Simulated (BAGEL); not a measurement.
# RI-MP2/def2-SVP (density fitting with cc-pvqz-jkfit) run of C2H6Cl2Si (SMILES C[Si](C)(Cl)Cl)

Aim: the energy change on altering one bond length of C2H6Cl2Si at RI-MP2/def2-SVP (density fitting with cc-pvqz-jkfit), from 2 runs. 

The calculation is run with BAGEL 1.2.2.

1 further run of the same task is left out (set aside as unsound or not needed).

### Step 1. The molecule

C2H6Cl2Si has 11 atoms, charge 0, and is taken as a singlet. SMILES: `C[Si](C)(Cl)Cl`. Geometry: relaxed at PBE0-D4/def2-TZVP.

Bond lengths: C1–Si2 1.851 Å, Si2–C3 1.851 Å, Si2–Cl4 2.058 Å, Si2–Cl5 2.058 Å, C1–H6 1.093 Å, C1–H7 1.091 Å, C1–H8 1.093 Å, C3–H9 1.093 Å, C3–H10 1.091 Å, C3–H11 1.093 Å. Some angles: C1–Si2–C3 114.5°, C1–Si2–Cl4 108.6°, C1–Si2–Cl5 108.6°, C3–Si2–Cl4 108.6°, C3–Si2–Cl5 108.6°, Cl4–Si2–Cl5 107.7°, Si2–C1–H6 110.3°, Si2–C1–H7 110.5°, Si2–C1–H8 110.3°, Si2–C3–H9 110.3°.

### Step 2. The energy at RI-MP2/def2-SVP (density fitting with cc-pvqz-jkfit)

The input, calc.json:

```json
{ "bagel" : [

{
  "title" : "molecule",
  "basis" : "svp",
  "df_basis" : "cc-pvqz-jkfit",
  "angstrom" : true,
  "geometry" : [
    { "atom" : "C", "xyz" : [      -1.474780,       0.260330,       0.569630 ] },
    { "atom" : "Si", "xyz" : [       0.049440,       0.400780,      -0.470390 ] },
    { "atom" : "C", "xyz" : [       1.413930,      -0.753620,       0.009340 ] },
    { "atom" : "Cl", "xyz" : [      -0.457830,       0.039560,      -2.432040 ] },
    { "atom" : "Cl", "xyz" : [       0.750400,       2.332220,      -0.351670 ] },
    { "atom" : "H", "xyz" : [      -1.240880,       0.476080,       1.614990 ] },
    { "atom" : "H", "xyz" : [      -2.234960,       0.966850,       0.231850 ] },
    { "atom" : "H", "xyz" : [      -1.886320,      -0.749770,       0.503510 ] },
    { "atom" : "H", "xyz" : [       1.724400,      -0.565080,       1.039920 ] },
    { "atom" : "H", "xyz" : [       2.278000,      -0.616910,      -0.643230 ] },
    { "atom" : "H", "xyz" : [       1.078600,      -1.790430,      -0.071900 ] }
  ]
},

{
  "title" : "hf"
},

{
  "title" : "mp2",
  "ncore" : 17
}

]}
```

Launch:

```bash
BAGEL_NUM_THREADS=1 BAGEL calc.json > calc.out
```

Log:

```text
* using 1 threads per process

  ===============================================================
  ===============================================================

  *** Geometry ***

  { "atom" : "C", "xyz" : [     -2.786930,      0.491952,      1.076445 ] },
  { "atom" : "Si", "xyz" : [      0.093428,      0.757364,     -0.888908 ] },
  { "atom" : "C", "xyz" : [      2.671940,     -1.424135,      0.017650 ] },
  { "atom" : "Cl", "xyz" : [     -0.865173,      0.074758,     -4.595890 ] },
  { "atom" : "Cl", "xyz" : [      1.418050,      4.407257,     -0.664560 ] },
  { "atom" : "H", "xyz" : [     -2.344923,      0.899661,      3.051889 ] },
  { "atom" : "H", "xyz" : [     -4.223462,      1.827082,      0.438133 ] },
  { "atom" : "H", "xyz" : [     -3.564628,     -1.416860,      0.951496 ] },
  { "atom" : "H", "xyz" : [      3.258644,     -1.067846,      1.965164 ] },
  { "atom" : "H", "xyz" : [      4.304796,     -1.165791,     -1.215529 ] },
  { "atom" : "H", "xyz" : [      2.038259,     -3.383422,     -0.135871 ] },

  Number of auxiliary basis functions:      962

  Since a DF basis is specified, we compute 2- and 3-index integrals:
    o Being stored without compression. Storage requirement is 0.097 GB

  Number of basis functions:      112
  Number of electrons      :       66

    * METHOD: MOLECULE                             1.65

  *** RHF ***

  === Nuclear Repulsion ===
   364.6542020153

      * DIIS with orbital gradients will be used.

  === RHF iteration (svp) ===
      0      -1286.71313145          0.01169732           0.44
      1      -1286.84180363          0.00470286           0.42
      2      -1286.86118404          0.00096080           0.45
      3      -1286.86231726          0.00013208           0.42
      4      -1286.86233700          0.00003725           0.42
      5      -1286.86233878          0.00000875           0.42
      6      -1286.86233889          0.00000238           0.42
      7      -1286.86233890          0.00000038           0.42
      8      -1286.86233890          0.00000012           0.45
      9      -1286.86233890          0.00000004           0.42
     10      -1286.86233890          0.00000001           0.42
    * SCF iteration converged.

    * Permanent dipole moment:
           (    0.079788,     0.646826,    -0.759143) a.u.

    * METHOD: HF                                   5.46

  *** RHF ***

  === Nuclear Repulsion ===
   364.6542020153

      * DIIS with orbital gradients will be used.

  === RHF iteration (svp) ===
      0      -1286.86233890          0.00000000           0.41
    * SCF iteration converged.

    * Permanent dipole moment:
           (    0.079788,     0.646826,    -0.759143) a.u.

  === DF-MP2 calculation ===

    * freezing 17 orbitals
    * 3-index integral transformation done
    * assembly done

      MP2 correlation energy:   -0.6488373687      0.22

      MP2 total energy:       -1287.5111762648

    * METHOD: MP2                                  1.11

  ===============================================================
```

It took 8.7 s on 1 thread of Intel Xeon Platinum 8259CL at 2.50GHz (Skylake/Cascade Lake), shared host; peak memory 0.32 GiB.

### Step 3. The distorted shape, same level

The input, calc.json:

```json
{ "bagel": [

{
  "title": "molecule",
  "basis": "svp",
  "df_basis": "cc-pvqz-jkfit",
  "angstrom": true,
  "geometry": [
    { "atom": "C", "xyz": [   -1.825262,   -0.705394,    0.510270 ] },
    { "atom": "Si", "xyz": [   -0.301042,   -0.564944,   -0.529750 ] },
    { "atom": "C", "xyz": [    1.063448,   -1.719344,   -0.050020 ] },
    { "atom": "Cl", "xyz": [   -0.808312,   -0.926164,   -2.491400 ] },
    { "atom": "Cl", "xyz": [    0.750400,    2.332220,   -0.351670 ] },
    { "atom": "H", "xyz": [   -1.591362,   -0.489644,    1.555630 ] },
    { "atom": "H", "xyz": [   -2.585442,    0.001126,    0.172490 ] },
    { "atom": "H", "xyz": [   -2.236802,   -1.715494,    0.444150 ] },
    { "atom": "H", "xyz": [    1.373918,   -1.530804,    0.980560 ] },
    { "atom": "H", "xyz": [    1.927518,   -1.582634,   -0.702590 ] },
    { "atom": "H", "xyz": [    0.728118,   -2.756154,   -0.131260 ] }
  ]
},
{
  "title": "hf"
},
{
  "title": "mp2",
  "ncore": 17
}

]}
```

Launch:

```bash
BAGEL_NUM_THREADS=1 BAGEL calc.json > calc.out
```

Log:

```text
* using 1 threads per process

  ===============================================================
  ===============================================================

  *** Geometry ***

  { "atom" : "C", "xyz" : [     -3.449245,     -1.333001,      0.964271 ] },
  { "atom" : "Si", "xyz" : [     -0.568887,     -1.067589,     -1.001082 ] },
  { "atom" : "C", "xyz" : [      2.009625,     -3.249089,     -0.094524 ] },
  { "atom" : "Cl", "xyz" : [     -1.527488,     -1.750196,     -4.708064 ] },
  { "atom" : "Cl", "xyz" : [      1.418050,      4.407257,     -0.664560 ] },
  { "atom" : "H", "xyz" : [     -3.007238,     -0.925293,      2.939715 ] },
  { "atom" : "H", "xyz" : [     -4.885777,      0.002128,      0.325959 ] },
  { "atom" : "H", "xyz" : [     -4.226943,     -3.241814,      0.839322 ] },
  { "atom" : "H", "xyz" : [      2.596329,     -2.892800,      1.852990 ] },
  { "atom" : "H", "xyz" : [      3.642481,     -2.990745,     -1.327703 ] },
  { "atom" : "H", "xyz" : [      1.375944,     -5.208376,     -0.248045 ] },

  Number of auxiliary basis functions:      962

  Since a DF basis is specified, we compute 2- and 3-index integrals:
    o Being stored without compression. Storage requirement is 0.097 GB

  Number of basis functions:      112
  Number of electrons      :       66

    * METHOD: MOLECULE                             1.74

  *** RHF ***

  === Nuclear Repulsion ===
   324.3542158831

      * DIIS with orbital gradients will be used.

  === RHF iteration (svp) ===
      0      -1286.55914056          0.01175615           0.44
      1      -1286.72052471          0.00535103           0.42
      2      -1286.75339440          0.00113962           0.42
      3      -1286.75535196          0.00034260           0.45
      4      -1286.75550161          0.00006490           0.43
      5      -1286.75551671          0.00002170           0.42
      6      -1286.75551866          0.00000752           0.42
      7      -1286.75551893          0.00000256           0.43
      8      -1286.75551896          0.00000050           0.42
      9      -1286.75551896          0.00000016           0.42
     10      -1286.75551896          0.00000007           0.45
     11      -1286.75551896          0.00000003           0.42
     12      -1286.75551896          0.00000001           0.43
     13      -1286.75551896          0.00000000           0.42
    * SCF iteration converged.

    * Permanent dipole moment:
           (    0.828004,     2.708906,    -0.633178) a.u.

    * METHOD: HF                                   6.73

  *** RHF ***

  === Nuclear Repulsion ===
   324.3542158831

      * DIIS with orbital gradients will be used.

  === RHF iteration (svp) ===
      0      -1286.75551896          0.00000000           0.42
    * SCF iteration converged.

    * Permanent dipole moment:
           (    0.828003,     2.708905,    -0.633178) a.u.

  === DF-MP2 calculation ===

    * freezing 17 orbitals
    * 3-index integral transformation done
    * assembly done

      MP2 correlation energy:   -0.6478962752      0.23

      MP2 total energy:       -1287.4034152347

    * METHOD: MP2                                  1.14

  ===============================================================
```

Run time: 9.9 s. Hardware: 1 thread of Intel Xeon Platinum 8259CL at 2.50GHz (Skylake/Cascade Lake), shared host; peak memory 0.32 GiB.

### Step 4. Outcome

Level: RI-MP2/def2-SVP (density fitting with cc-pvqz-jkfit), 17 core orbitals frozen.

| quantity | value |
| --- | --- |
| first shape: total energy | -1287.51118 Eh |
| first shape: correlation energy (17 core orbitals frozen) | -648.8 mEh |
| distorted shape: total energy | -1287.40342 Eh |
| distorted shape: correlation energy (17 core orbitals frozen) | -647.9 mEh |
| energy change with the Si2–Cl5 bond stretched from 2.058 to 3.087 Å | 2.932 eV |

What this shows: With the Si2–Cl5 bond stretched from 2.058 to 3.087 Å the energy rises by 2.93 eV (283 kJ/mol). The first shape isn't relaxed at this level, so the change isn't measured from a minimum. A restricted reference can't describe the breaking bond well at this length.
